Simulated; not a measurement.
# RbO3: one candidate structure

Aim: relax RbO3 from this start, GeP3 type (R-3m, No. 166), and see where it ends.

Method: DFT PBE, scalar-relativistic, plane waves, PAW.

2 further runs of the same task are left out: 2 set aside as unsound or not needed.

## Step 1: The system as given

It takes space group R-3m (No. 166, trigonal). The conventional cell has a = 7.286 Å, b = 7.286 Å, c = 10.265 Å, α = 90.00°, β = 90.00°, γ = 120.00°. Rb (site symmetry 3m) is surrounded by 6 O at 2.58 to 2.94 Å. O (site symmetry m) is surrounded by 2 O at 2.18 Å and 2 Rb at 2.58 to 2.94 Å.

Structure file:

```
CELL_PARAMETERS angstrom
3.64309 2.10334 3.42158
-3.64309 2.10334 3.42158
0.00000 -4.20667 3.42158
ATOMIC_POSITIONS crystal
Rb 0.26900 0.26900 0.26900
Rb 0.73100 0.73100 0.73100
O 0.79700 0.25200 0.79700
O 0.79700 0.79700 0.25200
O 0.25200 0.79700 0.79700
O 0.20300 0.74800 0.20300
O 0.74800 0.20300 0.20300
O 0.20300 0.20300 0.74800
```

This is candidate A: GeP3 type (R-3m, No. 166).

## Step 2: Probe: one point at the start (candidate A)

input.yaml

```yaml
crystal:
  lattice:
    - [3.6430867982, 2.1033371436, 3.421576596]
    - [-3.6430867982, 2.1033371436, 3.421576596]
    - [0.0, -4.2066742872, 3.421576596]
  atoms:
    - { symbol: Rb, position: [0.269, 0.269, 0.269] }
    - { symbol: Rb, position: [0.731, 0.731, 0.731] }
    - { symbol: O, position: [0.797, 0.252, 0.797] }
    - { symbol: O, position: [0.797, 0.797, 0.252] }
    - { symbol: O, position: [0.252, 0.797, 0.797] }
    - { symbol: O, position: [0.203, 0.748, 0.203] }
    - { symbol: O, position: [0.748, 0.203, 0.203] }
    - { symbol: O, position: [0.203, 0.203, 0.748] }
basis:
  ecutwfc: 420
kpoints:
  mp_grid: { grid: [3, 3, 3] }
hamiltonian:
  xc: pbe
scf:
  occupations: { method: gaussian, width: 0.1 }
  lower_state_search: "off"
output:
  forces: true
  stress: true
  eigenvalues: true
```

Command:

```bash
$ dft run input.yaml --threads 1 --pin off --max-ram 2560MiB --backend cpu --events-out ev --progress --plain --runs-dir out
```

Standard output, cut to the lines that bear on the results:

```text
Warning: RAYON_NUM_THREADS=1 ignored (pool sized by the plan → 1); use --threads N
[...]
Pseudopotentials: kind: paw
Pseudopotential: Rb, paw, valence charge 9, recommended cutoff 420 eV (normal), Rb.paw
Pseudopotential: O, paw, valence charge 6, recommended cutoff 420 eV (normal), O.paw
Functional definition: PBE
[...]
Crystal: 8 atoms, lattice volume = 157.310 Å³
Basis set: ecut = 420 eV, 3047 PW (Γ), exchange–correlation on 80×80×80 points (8 copies of the dense FFT grid, shifted against one another)
Bands: 35, of which v1, the nominal top of the filled ones, is band 27 counted from 1 (26 counted from 0)
Symmetry: 12 space group operations
Space group: R-3m (ITA 166), of the structure as read, at distance tolerance 5.4e-5 Å
[...]
Entropy (-TS):   -0.059025 eV (-7.378 meV/atom)
Fermi energy:    0.843156 eV
[...]
--- Forces (eV/Å), atoms counted from 1 ---
  atom   1  Rb    -0.00000000     0.00000000    -1.15061471
  atom   2  Rb     0.00000000    -0.00000000     1.15061471
  atom   3  O      2.08496602    -1.20375569     2.04682165
  atom   4  O      0.00000000     2.40751139     2.04682165
  atom   5  O     -2.08496602    -1.20375569     2.04682165
  atom   6  O     -2.08496602     1.20375569    -2.04682165
  atom   7  O      2.08496602     1.20375569    -2.04682165
  atom   8  O     -0.00000000    -2.40751139    -2.04682165
[...]
--- Stress (GPa, compression-positive) ---
       -5.383112      -0.000000      -0.000000
       -0.000000      -5.383112       0.000000
       -0.000000       0.000000      -5.628977
  P = ⅓ Tr σ = -5.4651 GPa (-54.651 kbar)
--- Band table (eV; the first three rows and the last of 6) ---
[...]
```

Wall time 2.4 s (1 thread of Arm Neoverse V1, shared host); peak memory 0.35 GiB.

From the probe: pressure -5.5 GPa, largest force 3.16 eV/Å, gap on this mesh none (metal). Stress or forces are large, so a loose relaxation on a coarse mesh comes first.

(Part 1 of 4 ends here.)
